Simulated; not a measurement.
# Yttrium, beta-Sn type under PBEsol: from relaxation to bulk modulus, part 2 of 2

What does PBEsol give for yttrium in the beta-Sn type structure? We relax it, solve it on a dense k-mesh, then scale the cell to 7 volumes from 88 to 112 % of the relaxed one and try a fit of the equation of state. Spin polarisation is left out. The k-meshes are 10×10×7 for the relaxation; 17×17×9 for the dense run; 11×11×7 for the volumes.

DFT, PBEsol, plane waves (420 eV) with PAW, scalar-relativistic. Earlier steps stand in the parts before.

### 6 Volume × 0.96

Contents of input.yaml:

```yaml
crystal:
  lattice:
    - [-1.9552121833, 2.3874086854, 1.7462380431]
    - [2.3874086854, -1.9552121833, 1.7462380431]
    - [3.8550880515, 3.8550880515, -0.9546693581]
  atoms:
    - { symbol: "Y", position: [0.0416578805, 0.9583421195, 1.0] }
    - { symbol: "Y", position: [0.7083421195, 0.2916578805, 0.5] }
hamiltonian:
  xc: pbesol
  pseudopotentials:
    kind: paw
    paw:
      "Y": "pseudopotentials/Y.paw"
basis:
  ecutwfc: 420
  fft_grid_basis: typed
kpoints:
  mp_grid: { grid: [11, 11, 7], shift: [0, 0, 0] }
magnetization:
  spin_polarized: false
scf:
  occupations: { method: fermi_dirac, width: 0.1 }
  lower_state_search: "off"
output:
  stress: true
```

Output, shortened:

```text
Warning: <dir> the record states the generating functional pbe (its physics header spells it `PBE`), which answers neither for hamiltonian.xc's functional nor for the pbesol family's — results may be inconsistent (PPs are generated against a specific XC)
Warning: RAYON_NUM_THREADS=2 ignored (pool sized by the plan → 2); use --threads N
[...]
Pseudopotentials: kind: paw
Pseudopotential: Y, paw, valence charge 11, recommended cutoff 420 eV (normal), <dir>
Functional definition: PBEsol
[...]
Crystal: 2 atoms, lattice volume = 60.260 Å³
Basis set: ecut = 420 eV, 1153 PW (Γ)
Bands: 15, of which v1, the nominal top of the filled ones, is band 11 counted from 1 (10 counted from 0)
Symmetry: 4 space group operations
Space group: C2/c (ITA 15), of the structure as read, at distance tolerance 3.9e-5 Å
k-points: 234 of 847
[...]
SCF iter   1: F=—  HF=-7590.191296 eV  |F-HF|=—  |Δ(HF+E_count)|=         —  Δρ=2.46e-3  dr2=2.70e-3  ethr=1.77e-3  ⟨swp⟩=4.4  Hψ=15385  notcnv=0
[...]
SCF iter   6: F=-7590.190657 eV  HF=-7590.190657 eV  |F-HF|=1.08e-9  |Δ(HF+E_count)|=   1.19e-8  Δρ=2.80e-6  dr2=3.27e-9  ethr=4.30e-10  ⟨swp⟩=2.0  Hψ=12567  notcnv=0
[...]
SCF converged after 6 iterations
Free energy (F): -7590.190657 eV
[...]
E sigma→0 (E₀):  -7590.132394 eV
Entropy (-TS):   -0.116528 eV (-58.264 meV/atom)
Fermi energy:    10.219503 eV
[...]
--- Stress (GPa, compression-positive) ---
        1.845362       0.062274      -0.013373
        0.062274       1.845362      -0.013373
       -0.013373      -0.013373       1.788346
  P = ⅓ Tr σ = 1.8264 GPa (18.264 kbar)
```

It took 5.1 s on 2 threads of Intel Xeon Platinum 8259CL at 2.50GHz (Skylake/Cascade Lake), shared host; peak memory 0.58 GiB.

### 7 Volume × 1.0

input.yaml: that of step 6 with these lines changed.

```diff
@@ -2,5 +2,5 @@
   lattice:
-    - [-1.9552121833, 2.3874086854, 1.7462380431]
-    - [2.3874086854, -1.9552121833, 1.7462380431]
-    - [3.8550880515, 3.8550880515, -0.9546693581]
+    - [-1.9819992405, 2.4201169784, 1.7701620851]
+    - [2.4201169784, -1.9819992405, 1.7701620851]
+    - [3.90790404, 3.90790404, -0.9677486458]
   atoms:
```

Output, shortened:

```text
Warning: <dir> the record states the generating functional pbe (its physics header spells it `PBE`), which answers neither for hamiltonian.xc's functional nor for the pbesol family's — results may be inconsistent (PPs are generated against a specific XC)
Warning: RAYON_NUM_THREADS=2 ignored (pool sized by the plan → 2); use --threads N
[...]
Pseudopotentials: kind: paw
Pseudopotential: Y, paw, valence charge 11, recommended cutoff 420 eV (normal), <dir>
Functional definition: PBEsol
[...]
Crystal: 2 atoms, lattice volume = 62.771 Å³
Basis set: ecut = 420 eV, 1207 PW (Γ)
Bands: 15, of which v1, the nominal top of the filled ones, is band 11 counted from 1 (10 counted from 0)
Symmetry: 4 space group operations
Space group: C2/c (ITA 15), of the structure as read, at distance tolerance 4.0e-5 Å
k-points: 234 of 847
[...]
SCF iter   1: F=—  HF=-7590.205067 eV  |F-HF|=—  |Δ(HF+E_count)|=         —  Δρ=2.30e-3  dr2=2.35e-3  ethr=1.77e-3  ⟨swp⟩=4.3  Hψ=15333  notcnv=0
[...]
SCF iter   6: F=-7590.204616 eV  HF=-7590.204616 eV  |F-HF|=1.37e-9  |Δ(HF+E_count)|=   1.09e-8  Δρ=2.73e-6  dr2=3.37e-9  ethr=3.78e-10  ⟨swp⟩=2.0  Hψ=12844  notcnv=0
[...]
SCF converged after 6 iterations
Free energy (F): -7590.204616 eV
[...]
E sigma→0 (E₀):  -7590.144936 eV
Entropy (-TS):   -0.119361 eV (-59.680 meV/atom)
Fermi energy:    9.733641 eV
[...]
--- Stress (GPa, compression-positive) ---
        0.005516       0.013507      -0.001370
        0.013507       0.005516      -0.001370
       -0.001370      -0.001370      -0.005829
  P = ⅓ Tr σ = 0.0017 GPa (0.017 kbar)
```

Run time: 5 s. Hardware: 2 threads of Intel Xeon Platinum 8259CL at 2.50GHz (Skylake/Cascade Lake), shared host; peak memory 0.56 GiB.

### 8 Volume × 1.04

input.yaml: that of step 7 with these lines changed.

```diff
@@ -2,5 +2,5 @@
   lattice:
-    - [-1.9819992405, 2.4201169784, 1.7701620851]
-    - [2.4201169784, -1.9819992405, 1.7701620851]
-    - [3.90790404, 3.90790404, -0.9677486458]
+    - [-2.0080811689, 2.451964275, 1.7934563628]
+    - [2.451964275, -2.0080811689, 1.7934563628]
+    - [3.9593297273, 3.9593297273, -0.980483641]
   atoms:
```

Output, shortened:

```text
Warning: <dir> the record states the generating functional pbe (its physics header spells it `PBE`), which answers neither for hamiltonian.xc's functional nor for the pbesol family's — results may be inconsistent (PPs are generated against a specific XC)
Warning: RAYON_NUM_THREADS=2 ignored (pool sized by the plan → 2); use --threads N
[...]
Pseudopotentials: kind: paw
Pseudopotential: Y, paw, valence charge 11, recommended cutoff 420 eV (normal), <dir>
Functional definition: PBEsol
[...]
Crystal: 2 atoms, lattice volume = 65.282 Å³
Basis set: ecut = 420 eV, 1251 PW (Γ)
Bands: 15, of which v1, the nominal top of the filled ones, is band 11 counted from 1 (10 counted from 0)
Symmetry: 4 space group operations
Space group: C2/c (ITA 15), of the structure as read, at distance tolerance 4.0e-5 Å
k-points: 234 of 847
[...]
SCF iter   1: F=—  HF=-7590.192389 eV  |F-HF|=—  |Δ(HF+E_count)|=         —  Δρ=2.19e-3  dr2=2.14e-3  ethr=1.77e-3  ⟨swp⟩=4.3  Hψ=15324  notcnv=0
[...]
SCF iter   6: F=-7590.192086 eV  HF=-7590.192086 eV  |F-HF|=1.13e-9  |Δ(HF+E_count)|=   8.27e-9  Δρ=2.54e-6  dr2=2.99e-9  ethr=3.10e-10  ⟨swp⟩=2.0  Hψ=12948  notcnv=0
[...]
SCF converged after 6 iterations
Free energy (F): -7590.192086 eV
[...]
E sigma→0 (E₀):  -7590.131020 eV
Entropy (-TS):   -0.122131 eV (-61.066 meV/atom)
Fermi energy:    9.283939 eV
[...]
--- Stress (GPa, compression-positive) ---
       -1.563778      -0.010001       0.004372
       -0.010001      -1.563778       0.004372
        0.004372       0.004372      -1.553126
  P = ⅓ Tr σ = -1.5602 GPa (-15.602 kbar)
```

Wall time 5.6 s (2 threads of Intel Xeon Platinum 8259CL at 2.50GHz (Skylake/Cascade Lake), shared host); peak memory 0.59 GiB.

### 9 Volume × 1.08

input.yaml: that of step 8 with these lines changed.

```diff
@@ -2,5 +2,5 @@
   lattice:
-    - [-2.0080811689, 2.451964275, 1.7934563628]
-    - [2.451964275, -2.0080811689, 1.7934563628]
-    - [3.9593297273, 3.9593297273, -0.980483641]
+    - [-2.0335026166, 2.4830050927, 1.8161607523]
+    - [2.4830050927, -2.0335026166, 1.8161607523]
+    - [4.0094531462, 4.0094531462, -0.992896144]
   atoms:
```

Output, shortened:

```text
Warning: <dir> the record states the generating functional pbe (its physics header spells it `PBE`), which answers neither for hamiltonian.xc's functional nor for the pbesol family's — results may be inconsistent (PPs are generated against a specific XC)
Warning: RAYON_NUM_THREADS=2 ignored (pool sized by the plan → 2); use --threads N
[...]
Pseudopotentials: kind: paw
Pseudopotential: Y, paw, valence charge 11, recommended cutoff 420 eV (normal), <dir>
Functional definition: PBEsol
[...]
Crystal: 2 atoms, lattice volume = 67.792 Å³
Basis set: ecut = 420 eV, 1339 PW (Γ)
Bands: 15, of which v1, the nominal top of the filled ones, is band 11 counted from 1 (10 counted from 0)
Symmetry: 4 space group operations
Space group: C2/c (ITA 15), of the structure as read, at distance tolerance 4.1e-5 Å
k-points: 234 of 847
[...]
SCF iter   1: F=—  HF=-7590.157078 eV  |F-HF|=—  |Δ(HF+E_count)|=         —  Δρ=2.12e-3  dr2=2.11e-3  ethr=1.77e-3  ⟨swp⟩=4.2  Hψ=15238  notcnv=0
[...]
SCF iter   6: F=-7590.156913 eV  HF=-7590.156913 eV  |F-HF|=9.32e-10  |Δ(HF+E_count)|=   4.03e-9  Δρ=2.31e-6  dr2=2.61e-9  ethr=2.45e-10  ⟨swp⟩=1.4  Hψ=11696  notcnv=0
[...]
SCF converged after 6 iterations
Free energy (F): -7590.156913 eV
[...]
E sigma→0 (E₀):  -7590.094356 eV
Entropy (-TS):   -0.125114 eV (-62.557 meV/atom)
Fermi energy:    8.866357 eV
[...]
--- Stress (GPa, compression-positive) ---
       -2.898794      -0.017061       0.006033
       -0.017061      -2.898794       0.006033
        0.006033       0.006033      -2.881593
  P = ⅓ Tr σ = -2.8931 GPa (-28.931 kbar)
```

Run time: 5.5 s. Hardware: 2 threads of Intel Xeon Platinum 8259CL at 2.50GHz (Skylake/Cascade Lake), shared host; peak memory 0.6 GiB.

### 10 Volume × 1.12

input.yaml: that of step 9 with these lines changed.

```diff
@@ -2,5 +2,5 @@
   lattice:
-    - [-2.0335026166, 2.4830050927, 1.8161607523]
-    - [2.4830050927, -2.0335026166, 1.8161607523]
-    - [4.0094531462, 4.0094531462, -0.992896144]
+    - [-2.0583038733, 2.5132886272, 1.8383112372]
+    - [2.5132886272, -2.0583038733, 1.8383112372]
+    - [4.0583537357, 4.0583537357, -1.0050058271]
   atoms:
@@ -26 +26,5 @@
   stress: true
+  write_density: true
+  write_potential: true
+  elf: true
+  volumetric_format: npy
```

Output, shortened:

```text
Warning: <dir> the record states the generating functional pbe (its physics header spells it `PBE`), which answers neither for hamiltonian.xc's functional nor for the pbesol family's — results may be inconsistent (PPs are generated against a specific XC)
Warning: RAYON_NUM_THREADS=2 ignored (pool sized by the plan → 2); use --threads N
[...]
Pseudopotentials: kind: paw
Pseudopotential: Y, paw, valence charge 11, recommended cutoff 420 eV (normal), <dir>
Functional definition: PBEsol
[...]
Crystal: 2 atoms, lattice volume = 70.303 Å³
Basis set: ecut = 420 eV, 1387 PW (Γ)
Bands: 15, of which v1, the nominal top of the filled ones, is band 11 counted from 1 (10 counted from 0)
Symmetry: 4 space group operations
Space group: C2/c (ITA 15), of the structure as read, at distance tolerance 4.1e-5 Å
k-points: 234 of 847
[...]
SCF iter   1: F=—  HF=-7590.102525 eV  |F-HF|=—  |Δ(HF+E_count)|=         —  Δρ=2.10e-3  dr2=2.26e-3  ethr=1.77e-3  ⟨swp⟩=4.2  Hψ=15192  notcnv=0
[...]
SCF iter   6: F=-7590.102454 eV  HF=-7590.102454 eV  |F-HF|=1.01e-9  |Δ(HF+E_count)|=   2.17e-9  Δρ=2.15e-6  dr2=2.53e-9  ethr=2.17e-10  ⟨swp⟩=4.9  Hψ=19507  notcnv=0
[...]
SCF converged after 6 iterations
Free energy (F): -7590.102454 eV
[...]
E sigma→0 (E₀):  -7590.038261 eV
Entropy (-TS):   -0.128385 eV (-64.193 meV/atom)
Fermi energy:    8.477389 eV
[...]
--- Stress (GPa, compression-positive) ---
       -4.031207      -0.015104       0.005457
       -0.015104      -4.031207       0.005457
        0.005457       0.005457      -4.015925
  P = ⅓ Tr σ = -4.0261 GPa (-40.261 kbar)
--- Band table (eV; the first three rows and the last of 234) ---
  k-point 0: bands = ["-34.2617", "-34.2053", "-14.4996", "-14.1167", "-14.1167", "-14.0416", "-14.0416", "-14.0132", "3.9238", "6.7271", "9.2173", "10.1515", "10.1522", "10.4633", "10.7124"]
[...]
```

It took 7.8 s on 2 threads of Intel Xeon Platinum 8259CL at 2.50GHz (Skylake/Cascade Lake), shared host; peak memory 0.61 GiB.

### 11 The equation of state

All volumes keep the relaxed shape and fractional coordinates.

```tsv
V (Å³/atom)	E − E₀ (meV/atom)	P from the stress (GPa)	P from the fit (GPa)
27.619	67.4	6.45	6.29
28.875	27.9	3.96	3.84
30.130	6.3	1.83	1.73
31.385	0.0	0.00	-0.09
32.641	7.0	-1.56	-1.65
33.896	25.3	-2.89	-2.99
35.152	53.3	-4.03	-4.14
```

A third-order Birch-Murnaghan fit gives V₀ = 31.321 Å³/atom, B₀ = 42 GPa and B₀′ = 2.8; it misses no point by more than 0.01 meV/atom.

The fit is made to E(σ → 0), while the stress belongs to the free energy F; that is one source of the offset between the two pressures.

### 12 What came out

This closing draws on all 2 parts.

| quantity | value |
| --- | --- |
| space group (spins left aside) | P6_3/mmc (No. 194) |
| conventional cell | a = 3.594 Å, c = 5.611 Å (c/a = 1.561) |
| volume | 31.385 Å³/atom |
| shortest distance | 3.489 Å |
| gap on the mesh | none (levels filled in part) |
| V₀, B₀, B₀′ | 31.321 Å³/atom, 42 GPa, 2.8 |

From the guessed start the volume shrank by 9.5 % in 21 steps. What began as beta-Sn type has relaxed into hcp. What follows belongs to that structure, not to the type named at the start. The mesh has less symmetry than the lattice, which may have let the distortion in. Levels at the Fermi energy are filled in part, as in a metal. The fitted modulus is 42 GPa; letting shape and positions relax at each volume could only lower it.
